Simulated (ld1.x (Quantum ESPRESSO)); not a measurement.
# Pseudopotential generation for Ho: ultrasoft, PBEsol

Do these settings give a usable potential? It is generated, then checked for transferability, scattering, ghosts and hardness.

Program: ld1.x (Quantum ESPRESSO) 7.5. Reference atom: PBEsol, scalar-relativistic, spherical and spin-unpolarised. All values are calculated.

### Step 1. The design

Typed settings, in words:

- element: holmium (Ho, Z = 67)
- type: ultrasoft
- frozen core: [Kr] 4d10
- valence charge: 21
- reference configuration: 4f11 5s2 5p6 5d0 6s2 6p0
- partial waves: 5s (bound): rcut 1.65, rcutus 1.75 bohr; 6s (bound): rcut 1.65, rcutus 1.75 bohr; 5p (bound): rcut 2.00, rcutus 2.50 bohr; 6p (bound, empty): rcut 2.00, rcutus 2.50 bohr; 5d (bound, empty): rcut 2.75, rcutus 3.05 bohr; 5d channel at 1.45 Ry: rcut 2.75, rcutus 3.05 bohr; 4f (bound): rcut 0.90, rcutus 1.05 bohr; 4f channel at 0.95 Ry: rcut 0.90, rcutus 1.05 bohr
- local potential: all-electron potential smoothed inside 1.05 bohr (lloc = -1)
- core correction: a·sin(br)/r model core, default radius (core density twice the valence density)
- augmentation charge: built from norm-conserving waves at rcut, not smoothed further

The outer shells as boxes (Hund's rule for the drawing; the calculation is spin-unpolarised):

```
[Kr] core
4d [↑↓][↑↓][↑↓][↑↓][↑↓]
4f [↑↓][↑↓][↑↓][↑↓][↑ ][↑ ][↑ ]
5s [↑↓]
5p [↑↓][↑↓][↑↓]
5d [  ][  ][  ][  ][  ]
6s [↑↓]
6p [  ][  ][  ]
```

### Step 2. Generation

File Ho.in:

```
 &input
   title='Ho', zed=67., rel=1, dft='PBESOL', iswitch=3,
   config='[Xe] 4f11 5d0 6s2 6p0',
   nld=4, rlderiv=3.30, eminld=-6.0, emaxld=5.0, deld=0.02
 /
 &inputp
   pseudotype=3, tm=.true., lloc=-1, rcloc=1.05,
   nlcc=.true.,
   file_pseudopw='Ho.UPF', file_wfcaegen='ae.wfc', file_wfcncgen='nc.wfc', file_beta='beta', file_chi='chi', file_wfcusgen='us.wfc'
 /
8
5S  1  0   2.00   0.00  1.65  1.75  0.0
6S  2  0   2.00   0.00  1.65  1.75  0.0
5P  2  1   6.00   0.00  2.00  2.50  0.0
6P  3  1   0.00   0.00  2.00  2.50  0.0
5D  3  2   0.00   0.00  2.75  3.05  0.0
5D  3  2   0.00   1.45  2.75  3.05  0.0
4F  4  3  11.00   0.00  0.90  1.05  0.0
4F  4  3   0.00   0.95  0.90  1.05  0.0
 &test
   configts(1)='4f11 5s2 5p6 5d0 6s2 6p0'
 /
```

Run with:

```sh
ld1.x < Ho.in > Ho.out
```

Output in Ho.out (without the banner and most projector matrices):

```text
     Program LD1 v.7.5
     --------------------------- All-electron run ----------------------------

     Ho
     scalar relativistic calculation

     atomic number is 67.00
     dft =PBESOL   lsd =0 sic =0 latt =0  beta=0.20 tr2=1.0E-14
     Exchange-correlation= PBESOL
                           (   1   4  10   8   0   0   0)
     mesh =1265 r(mesh) =  99.01857 a.u. xmin = -7.00 dx = 0.01250
     1 Ry =  13.60569312 eV, c = 137.03599908

     n l     nl                  e(Ry)          e(Ha)          e(eV)
     1 0     1S 1( 2.00)     -4077.6071     -2038.8036    -55478.6712
     2 0     2S 1( 2.00)      -682.0641      -341.0320     -9279.9548
     2 1     2P 1( 6.00)      -604.2869      -302.1434     -8221.7421
     3 0     3S 1( 2.00)      -152.3181       -76.1590     -2072.3932
     3 1     3P 1( 6.00)      -128.5556       -64.2778     -1749.0882
     4 0     4S 1( 2.00)       -30.0656       -15.0328      -409.0635
     4 1     4P 1( 6.00)       -22.2458       -11.1229      -302.6697
     3 2     3D 1(10.00)       -98.4044       -49.2022     -1338.8605
     5 0     5S 1( 2.00)        -3.7056        -1.8528       -50.4178
     5 1     5P 1( 6.00)        -1.9033        -0.9517       -25.8962
     4 2     4D 1(10.00)       -11.6885        -5.8443      -159.0303
     4 3     4F 1(11.00)        -0.2342        -0.1171        -3.1868
     5 2     5D 1( 0.00)        -0.0778        -0.0389        -1.0587
     6 0     6S 1( 2.00)        -0.2797        -0.1399        -3.8059
     6 1     6P 1( 0.00)        -0.0828        -0.0414        -1.1269

     final scf error:  9.6E-15 reached in  30 iterations

     Etot =  -25224.498643 Ry,  -12612.249321 Ha, -343196.787715 eV

     Ekin =   27281.050654 Ry,   13640.525327 Ha,  371177.603276 eV
     Encl =  -61828.697018 Ry,  -30914.348509 Ha, -841222.277822 eV
     Eh   =    9855.420429 Ry,    4927.710215 Ha,  134089.825957 eV
     Exc  =    -532.272708 Ry,    -266.136354 Ha,   -7241.939126 eV

     normalization and overlap integrals

     s(1S/1S) =  1.000000  <r> =   0.0207  <r2> =    0.0006  r(max) =   0.0132
     s(2S/2S) =  1.000000  <r> =   0.0881  <r2> =    0.0092  r(max) =   0.0749
     s(2P/2P) =  1.000000  <r> =   0.0781  <r2> =    0.0074  r(max) =   0.0605
     s(3S/3S) =  1.000000  <r> =   0.2299  <r2> =    0.0604  r(max) =   0.2113
     s(3P/3P) =  1.000000  <r> =   0.2289  <r2> =    0.0607  r(max) =   0.2086
     s(4S/4S) =  1.000000  <r> =   0.5189  <r2> =    0.3040  r(max) =   0.4821
     s(4P/4P) =  1.000000  <r> =   0.5503  <r2> =    0.3446  r(max) =   0.5068
     s(3D/3D) =  1.000000  <r> =   0.2079  <r2> =    0.0507  r(max) =   0.1687
     s(5S/5S) =  1.000000  <r> =   1.2765  <r2> =    1.8369  r(max) =   1.1278
     s(5P/5P) =  1.000000  <r> =   1.5214  <r2> =    2.6431  r(max) =   1.2941
     s(4D/4D) =  1.000000  <r> =   0.5966  <r2> =    0.4134  r(max) =   0.5261
     s(4F/4F) =  1.000001  <r> =   0.8560  <r2> =    1.0308  r(max) =   0.5261
     s(5D/5D) =  1.000000  <r> =   3.5465  <r2> =   16.4025  r(max) =   2.1071
     s(6S/6S) =  1.000000  <r> =   4.0473  <r2> =   18.6789  r(max) =   3.4308
     s(6P/6P) =  1.000000  <r> =   5.8534  <r2> =   39.7455  r(max) =   4.7484

     ------------------------ End of All-electron run ------------------------

     --------------------- Generating US pseudopotential ---------------------

      Generating local potential from pseudized AE potential:
      Matching radius rcloc =   1.0500

      Local pseudo, rcloc= 1.046 Estimated cut-off energy=    22.70 Ry

      Computing core charge for nlcc:

       r > 0.71 : true rho core
       r < 0.71 : rho core = a sin(br)/r    a=  62.21  b=   3.64

      Integrated core pseudo-charge :  16.92

      Wfc   5S  rcut= 1.641  Using Troullier-Martins method
      Wfc-us  5S rcutus= 1.769  Estimated cut-off energy=    16.87 Ry

      Wfc   6S  rcut= 1.641  Using Troullier-Martins method
      Wfc-us  6S rcutus= 1.769  Estimated cut-off energy=    31.64 Ry

      Wfc   5P  rcut= 2.004  Using Troullier-Martins method
      Wfc-us  5P rcutus= 2.510  Estimated cut-off energy=    13.60 Ry

      Wfc   6P  rcut= 2.004  Using Troullier-Martins method
      Wfc-us  6P rcutus= 2.510  Estimated cut-off energy=    25.29 Ry

      Wfc   5D  rcut= 2.774  Using Troullier-Martins method
      Wfc-us  5D rcutus= 3.066  Estimated cut-off energy=    12.01 Ry

      Wfc   5D  rcut= 2.774  Using Troullier-Martins method
      Wfc-us  5D rcutus= 3.066  Estimated cut-off energy=    22.70 Ry

      Wfc   4F  rcut= 0.901  Using Troullier-Martins method
      Wfc-us  4F rcutus= 1.046  Estimated cut-off energy=   143.80 Ry

      Wfc   4F  rcut= 0.901  Using Troullier-Martins method
      Wfc-us  4F rcutus= 1.046  Estimated cut-off energy=   154.49 Ry

     ------------------- End of pseudopotential generation -------------------

     [... the all-electron block is printed once more ...]


     Computing logarithmic derivative in   3.28405

       Warning: n=3, l=2 expected 0 nodes, found 1
       Setting wfc to zero for this iteration
       (This warning will only be printed once per wavefunction)

       Zero norm: self consistency problem; state:  4 (l=  2, j=0.0)

       Warning: n=3, l=1 expected 1 nodes, found 3
       Setting wfc to zero for this iteration
       (This warning will only be printed once per wavefunction)

       Zero norm: self consistency problem; state:  6 (l=  1, j=0.0)
     Computing logarithmic derivative in   3.28405
     Computing the partial wave expansion
     R is outside the sphere for l=    0 j= 0.00
     R is outside the sphere for l=    0 j= 0.00
     R is outside the sphere for l=    1 j= 0.00
     R is outside the sphere for l=    1 j= 0.00
     R is outside the sphere for l=    2 j= 0.00
     R is outside the sphere for l=    2 j= 0.00
     R is outside the sphere for l=    3 j= 0.00
     R is outside the sphere for l=    3 j= 0.00

     ---------------------- Testing the pseudopotential ----------------------

     Ho
     scalar relativistic calculation

     atomic number is 67.00   valence charge is 21.00
     dft =PBESOL   lsd =0 sic =0 latt =0  beta=0.20 tr2=1.0E-14
     mesh =1265 r(mesh) =  99.01857 xmin = -7.00 dx = 0.01250

     n l     nl             e AE (Ry)        e PS (Ry)    De AE-PS (Ry)
     4 3     4F   1(11.00)       -0.23422       -0.32317        0.08894  !
     1 0     5S   1( 2.00)       -3.70564       -3.78200        0.07636  !
     2 1     5P   1( 6.00)       -1.90334       -1.97668        0.07334  !
     3 2     5D   1( 0.00)       -0.07781       -0.07781        0.00000
     2 0     6S   1( 2.00)       -0.27972       -0.25775       -0.02198  !
     3 1     6P   1( 0.00)       -0.08283       -0.08283        0.00000

     eps = 4.0E-15  iter = 18

     Etot =  -25224.498643 Ry,  -12612.249321 Ha, -343196.787715 eV
     Etotps =  -390.601696 Ry,    -195.300848 Ha,   -5314.406809 eV

     Ekin =     152.332394 Ry,      76.166197 Ha,    2072.587811 eV
     Encl =    -911.071031 Ry,    -455.535515 Ha,  -12395.752857 eV
     Ehrt =     322.830771 Ry,     161.415386 Ha,    4392.336407 eV
     Ecxc =     -97.881290 Ry,     -48.940645 Ha,   -1331.742797 eV
     (Ecc =     -50.103416 Ry,     -25.051708 Ha,    -681.691701 eV)
     Epseu=     143.187459 Ry,      71.593730 Ha,    1948.164627 eV

     ---------------------- End of pseudopotential test ----------------------
```

Run time: 2 s. Hardware: 1 thread of Neoverse-V1, shared host. This counts the later configuration tests of the new file too.

All-electron and pseudo partial waves u(r) = r·R(r), from the program's wave files:

| r (bohr) | 4f AE | 4f PS |
| --- | --- | --- |
| 0.152 | 0.2629 | 0.0089 |
| 0.305 | 0.8259 | 0.1155 |
| 0.458 | 1.0817 | 0.4007 |
| 0.610 | 1.0765 | 0.7341 |
| 0.762 | 0.9672 | 0.8921 |
| 0.915 | 0.8338 | 0.8326 |
| 1.068 | 0.7080 | 0.7080 |
| 1.220 | 0.5991 | 0.5991 |
| 1.372 | 0.5071 | 0.5071 |
| 1.525 | 0.4299 | 0.4299 |
| 1.678 | 0.3659 | 0.3659 |
| 1.830 | 0.3130 | 0.3130 |
| 1.982 | 0.2690 | 0.2690 |
| 2.135 | 0.2320 | 0.2320 |
| 2.288 | 0.2010 | 0.2010 |
| 2.440 | 0.1751 | 0.1751 |
| 2.592 | 0.1533 | 0.1533 |
| 2.745 | 0.1347 | 0.1347 |
| 2.898 | 0.1188 | 0.1188 |
| 3.050 | 0.1054 | 0.1054 |
| 3.202 | 0.0938 | 0.0938 |
| 3.355 | 0.0837 | 0.0837 |
| 3.508 | 0.0749 | 0.0749 |
| 3.660 | 0.0673 | 0.0673 |
| 3.812 | 0.0606 | 0.0606 |
| 3.965 | 0.0546 | 0.0546 |

### Step 3. Configuration tests

File Ho.test.in:

```
 &input
   title='Ho', zed=67., rel=1, dft='PBESOL', iswitch=2,
   config='[Xe] 4f11 5d0 6s2 6p0'
 /
 &test
   file_pseudo='Ho.UPF', nconf=8,
   configts(1)='4f11 5s2 5p6 5d0 6s2 6p0',
   configts(2)='4f11 5s2 5p6 5d0 6s1 6p0',
   configts(3)='4f11 5s2 5p6 5d0 6s0 6p0',
   configts(4)='4f10 5s2 5p6 5d0 6s0 6p0',
   configts(5)='4f9 5s2 5p6 5d0 6s0 6p0',
   configts(6)='4f11 5s2 5p6 5d0 6s1 6p1',
   configts(7)='4f11 5s1 5p6 5d0 6s2 6p0',
   configts(8)='4f11 5s2 5p6 5d1 6s0 6p0'
 /
```

Run with:

```sh
ld1.x < Ho.test.in > Ho.test.out
```

Ho.test.out, the pseudopotential blocks, each with the warnings that came before it:

```text
     Warning: n=3, l=1 expected 1 nodes, found 3
     Warning: n=3, l=2 expected 0 nodes, found 1
     ---------------------- Testing the pseudopotential ----------------------

     Ho
     scalar relativistic calculation

     atomic number is 67.00   valence charge is 21.00
     dft =PBESOL   lsd =0 sic =0 latt =0  beta=0.20 tr2=1.0E-14
     mesh =1265 r(mesh) =  99.01857 xmin = -7.00 dx = 0.01250

     n l     nl             e AE (Ry)        e PS (Ry)    De AE-PS (Ry)
     4 3     4F   1(11.00)       -0.23422       -0.32317        0.08894  !
     1 0     5S   1( 2.00)       -3.70564       -3.78200        0.07636  !
     2 1     5P   1( 6.00)       -1.90334       -1.97668        0.07334  !
     3 2     5D   1( 0.00)       -0.07781       -0.07781        0.00000
     2 0     6S   1( 2.00)       -0.27972       -0.25775       -0.02198  !
     3 1     6P   1( 0.00)       -0.08283       -0.08283        0.00000

     eps = 3.9E-15  iter = 18

     Etot =  -25224.498643 Ry,  -12612.249321 Ha, -343196.787714 eV
     Etotps =  -390.601696 Ry,    -195.300848 Ha,   -5314.406809 eV

     Ekin =     152.332394 Ry,      76.166197 Ha,    2072.587811 eV
     Encl =    -911.071031 Ry,    -455.535515 Ha,  -12395.752857 eV
     Ehrt =     322.830771 Ry,     161.415386 Ha,    4392.336407 eV
     Ecxc =     -97.881290 Ry,     -48.940645 Ha,   -1331.742797 eV
     (Ecc =     -50.103416 Ry,     -25.051708 Ha,    -681.691701 eV)
     Epseu=     143.187459 Ry,      71.593730 Ha,    1948.164627 eV

     ---------------------- End of pseudopotential test ----------------------

     ---------------------- Testing the pseudopotential ----------------------

     Ho
     scalar relativistic calculation

     atomic number is 67.00   valence charge is 21.00
     dft =PBESOL   lsd =0 sic =0 latt =0  beta=0.20 tr2=1.0E-14
     mesh =1265 r(mesh) =  99.01857 xmin = -7.00 dx = 0.01250

     n l     nl             e AE (Ry)        e PS (Ry)    De AE-PS (Ry)
     4 3     4F   1(11.00)       -0.71335       -0.76823        0.05488  !
     1 0     5S   1( 2.00)       -4.19017       -4.22995        0.03979  !
     2 1     5P   1( 6.00)       -2.38671       -2.42405        0.03734  !
     3 2     5D   1( 0.00)       -0.49837       -0.49837        0.00000
     2 0     6S   1( 1.00)       -0.65706       -0.60202       -0.05503  !
     3 1     6P   1( 0.00)       -0.39781       -0.39781        0.00000

     eps = 7.8E-15  iter = 21

     Etot =  -25224.033918 Ry,  -12612.016959 Ha, -343190.464806 eV
     Etotps =  -390.174486 Ry,    -195.087243 Ha,   -5308.594321 eV
     dEtot_ae =       0.464725 Ry
     dEtot_ps =       0.427210 Ry,   Delta E=       0.037515 Ry

     Ekin =     152.148180 Ry,      76.074090 Ha,    2070.081445 eV
     Encl =    -901.689302 Ry,    -450.844651 Ha,  -12268.107938 eV
     Ehrt =     313.755954 Ry,     156.877977 Ha,    4268.867225 eV
     Ecxc =     -97.620658 Ry,     -48.810329 Ha,   -1328.196713 eV
     (Ecc =     -50.103416 Ry,     -25.051708 Ha,    -681.691701 eV)
     Epseu=     143.231340 Ry,      71.615670 Ha,    1948.761659 eV

     ---------------------- End of pseudopotential test ----------------------

     ---------------------- Testing the pseudopotential ----------------------

     Ho
     scalar relativistic calculation

     atomic number is 67.00   valence charge is 21.00
     dft =PBESOL   lsd =0 sic =0 latt =0  beta=0.20 tr2=1.0E-14
     mesh =1265 r(mesh) =  99.01857 xmin = -7.00 dx = 0.01250

     n l     nl             e AE (Ry)        e PS (Ry)    De AE-PS (Ry)
     4 3     4F   1(11.00)       -1.27202       -1.28743        0.01541  !
     1 0     5S   1( 2.00)       -4.75600       -4.75287       -0.00314
     2 1     5P   1( 6.00)       -2.94826       -2.94403       -0.00423
     3 2     5D   1( 0.00)       -0.98869       -0.98869        0.00000
     2 0     6S   1( 0.00)       -1.06666       -0.96148       -0.10518  !
     3 1     6P   1( 0.00)       -0.73905       -0.73905        0.00000

     eps = 3.9E-15  iter = 11

     Etot =  -25223.174249 Ry,  -12611.587125 Ha, -343178.768425 eV
     Etotps =  -389.392324 Ry,    -194.696162 Ha,   -5297.952461 eV
     dEtot_ae =       1.324393 Ry
     dEtot_ps =       1.209372 Ry,   Delta E=       0.115021 Ry

     Ekin =     151.796717 Ry,      75.898358 Ha,    2065.299544 eV
     Encl =    -890.693548 Ry,    -445.346774 Ha,  -12118.503081 eV
     Ehrt =     303.623113 Ry,     151.811556 Ha,    4131.002894 eV
     Ecxc =     -97.377883 Ry,     -48.688941 Ha,   -1324.893588 eV
     (Ecc =     -50.103416 Ry,     -25.051708 Ha,    -681.691701 eV)
     Epseu=     143.259278 Ry,      71.629639 Ha,    1949.141770 eV

     ---------------------- End of pseudopotential test ----------------------
```

5 tests gave no usable energy difference (4f10 5s2 5p6 5d0 6s0 6p0; 4f9 5s2 5p6 5d0 6s0 6p0; 4f11 5s2 5p6 5d0 6s1 6p1; 4f11 5s1 5p6 5d0 6s2 6p0; others); the test run stopped with "negative rho".

Excitation and ionisation energies from 4f11 5s2 5p6 5d0 6s2 6p0, with the error of the potential.

```csv
valence configuration,charge,ΔE all-electron (eV),error AE − PS (meV)
4f11 5s2 5p6 5d0 6s1 6p0,+1,6.323,+510
4f11 5s2 5p6 5d0 6s0 6p0,+2,18.019,+1565
```

### Step 4. Logarithmic derivatives

Taken from the files of the generation run. The phase is arctan(r·u′/u) with u = r·R, unwrapped, with energies in Ry. A pole is an energy at which the radial function vanishes at the test radius. The pseudo phase is shifted by a multiple of π to meet the all-electron one at the reference energy. Levels narrower than the energy grid can be missing from the poles. Left out: p, d, where the overlap operator is not positive , so their phases aren't trusted. The last column is the largest difference on the grid between −1 and +1 Ry.

| channel | radius (bohr) | reference (Ry) | poles AE | poles PS | window around the reference with phases within 0.05 rad (Ry) | largest difference near zero (rad) |
| --- | --- | --- | --- | --- | --- | --- |
| s | 3.28 | -0.28 | -3.69, 1.38 | -4.63, -3.77, 1.83 | not even at the reference energy | 0.601 |
| f | 3.28 | -0.23 | -0.22, 2.85 | -0.31, 2.77 | not even at the reference energy | 2.841 |

Phases (rad) along the scan:

```csv
E (Ry),f AE,f PS,s AE,s PS
-6.00,1.452,1.452,1.438,4.579
-5.48,1.447,1.447,1.431,4.571
-4.96,1.442,1.441,1.422,4.560
-4.44,1.435,1.435,1.410,1.417
-3.92,1.428,1.427,1.386,1.379
-3.40,1.419,1.418,-1.743,-1.743
-2.88,1.408,1.407,-1.770,-1.768
-2.36,1.395,1.393,-1.800,-1.796
-1.84,1.377,1.376,-1.845,-1.837
-1.32,1.353,1.351,-1.925,-1.906
-0.80,1.316,1.312,-2.118,-2.053
-0.28,1.097,-1.744,-2.964,-2.540
0.24,-1.938,-1.952,-4.285,-3.954
0.76,-2.172,-2.211,-4.583,-4.469
1.28,-3.166,-3.339,-4.696,-4.627
1.80,-4.324,-4.371,-4.768,-4.709
2.32,-4.595,-4.613,-4.833,-4.769
2.84,-4.712,-4.724,-4.917,-4.831
3.36,-4.798,-4.811,-5.079,-4.917
3.88,-4.902,-4.924,-5.678,-5.108
4.40,-5.145,-5.221,-7.185,-6.033
4.92,-6.568,-6.854,-7.579,-7.394
```

### Step 5. Plane-wave convergence, by spherical Bessel functions

A separate test, outside the generator: the pseudo-atom's Hamiltonian at the reference potential is diagonalised in spherical Bessel functions j_l(qr) that vanish at 20 bohr, with q² up to the cutoff.

Even at 400 Ry an occupied level stays 1448 mRy from its reference, so no cutoffs are read; the levels have long settled, so the basis size isn't the cause: the level found isn't the valence state, or the test fails for this file. The basis also finds an s level at -5.24 Ry, below the valence levels, which may be a ghost. The overlap operator is not positive in p, d (lowest eigenvalue -3.610), so the test is not defined there. The ghost test is not conclusive.

### Step 6. Outcome

| quantity | value |
| --- | --- |
| cutoffs | not determined |
| bound ghosts | not determined |
| largest miss of a reference level | 1210 meV (4f) |
| largest test error (AE − PS) | +1565 meV, for 4f11 5s2 5p6 5d0 6s0 6p0 (5 tests unsolved) |
| largest phase difference near zero energy, channels read | 2.841 rad |
| lowest eigenvalue of the overlap (Bessel basis) | -3.610 (d) |

In words: The overlap operator is not positive definite in p, d, so a plane-wave run would break down once the basis is large enough. Already in the reference configuration the 4f level is off by 1210 meV. The worst unpolarised test, 4f11 5s2 5p6 5d0 6s0 6p0, is off by 1565 meV on 18.0 eV; by total energies transferability rates as poor. The test run broke off, so later configurations gave nothing; the verdict rests on few tests. Even at 400 Ry an occupied level stays 1448 mRy from its reference, so no cutoffs are read; the levels have long settled, so the basis size isn't the cause: the level found isn't the valence state, or the test fails for this file. The basis also finds an s level at -5.24 Ry, below the valence levels, which may be a ghost. Ghosts could not be judged. Near zero energy the largest phase difference among the channels read is 2.84 rad, in the f channel. The pseudo curves have a pole with no partner nearby in the atom's: s at -4.63 Ry. These are tests on the free atom; a crystal test is still owed.
